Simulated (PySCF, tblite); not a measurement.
# C₇H₇Br: geometry, infrared bands and NMR shifts

Aim: predict the infrared bands and NMR shifts of C₇H₇Br (`BrC1=CCC=CC=C1`).

Computed with tblite 0.8.0 and PySCF 2.14.0, with density-fitted response routines of our own, on a single molecule in the gas phase. Atoms count from 0, in the outputs and in this text.

### Step 1. The starting structure

15 atoms, charge 0, multiplicity 1; geometry from: force field or distance geometry start.

Bonds of the start (Å): Br0–C1 1.91, C1–C2 1.32, C2–C3 1.48, C3–C4 1.50, C4–C5 1.32, C5–C6 1.49, C6–C7 1.34, C7–C1 1.48, C2–H8 1.09, C3–H9 1.11, C3–H10 1.12, C4–H11 1.08, C5–H12 1.09, C6–H13 1.10, C7–H14 1.07.

### Step 2. Geometry optimisation with GFN2-xTB

Job settings and geometry (Å):

```
{"job": {"kind": "relax", "xc": "GFN2-xTB", "basis": "xTB"}, "charge": 0, "multiplicity": 1}
Br     0.523700     3.365400     0.694600
C      0.262300     1.563900     0.127100
C     -0.965000     1.092400     0.032700
C     -1.505400    -0.223900    -0.378700
C     -0.727700    -1.371900     0.197900
C      0.573500    -1.557700     0.339600
C      1.601600    -0.562200    -0.063600
C      1.481100     0.766100    -0.144900
H     -1.704800     1.852500     0.290400
H     -2.592800    -0.323400    -0.173400
H     -1.412000    -0.299000    -1.489400
H     -1.371000    -2.178100     0.528000
H      0.922500    -2.480000     0.793000
H      2.581700    -0.984400    -0.315700
H      2.327800     1.348200    -0.459600
```

Started as:

```
$ OMP_NUM_THREADS=1 python probes_run.py task.json out
```

The driver reads the jobs from task.json and runs them one after another.

**Question.** This job is followed by: GFN2-xTB harmonic vibrations, gas phase; GIAO PBE0/pcSseg-1 NMR shielding, non-relativistic, gas phase. What will the session give for the following? strongest single infrared mode (GFN2-xTB); zero-point energy (GFN2-xTB); 13C shifts against TMS (PBE0/pcSseg-1); 1H shifts against TMS (PBE0/pcSseg-1, means over atoms taken as alike); 79Br shifts against HBr (PBE0/pcSseg-1); surface potential, least and greatest.

**Answer**, as computed:

| quantity | value |
| --- | --- |
| strongest single infrared mode (GFN2-xTB) | 3079 cm⁻¹, 41 km/mol |
| zero-point energy (GFN2-xTB) | 71.9 kcal/mol |
| 13C shifts against TMS (PBE0/pcSseg-1) | 139.4, 139.0, 138.3, 132.0, 125.4, 124.7, 32.0 ppm |
| 1H shifts against TMS (PBE0/pcSseg-1, means over atoms taken as alike) | 7.04, 7.02, 6.57, 5.62, 5.53, 2.19 ppm |
| 79Br shifts against HBr (PBE0/pcSseg-1) | 624 ppm |
| surface potential, least and greatest | -0.73 V and 0.95 V |

What this shows: Over 53 steps the energy fell by 0.370 eV; of the close pairs, C5–C6 changed most, 1.487 to 1.437 Å. All 39 modes are real, so the xTB geometry is a minimum. The strongest single mode, at 3079 cm⁻¹, moves mainly H11. Unscaled tight-binding wavenumbers are off by several per cent, some by more. Its intensities can rank the bands wrongly. C1 stands next to heavy halogen, whose spin-orbit shielding this run leaves out, so the computed shift lies too far downfield, most of all for carbon beside Br or I. At PBE0/pcSseg-1: The widest tensor belongs to Br0: span 1582 ppm, with a paramagnetic part of -1123 ppm. By nearest atom (PBE0/pcSseg-1), the HOMO sits on C2 25 %; Br0 17 % and the LUMO on 4 C atoms about 16 % each; C1 7 %. Spin-orbit coupling is left out, which matters for shieldings and couplings at and beside the heavy atoms.

Wall-clock times with 15 atoms in the input: PBE0/pcSseg-1 NMR shielding in PySCF, 70 s, on one thread of Arm Neoverse N1. The hosts were shared with other jobs, which can slow a run.
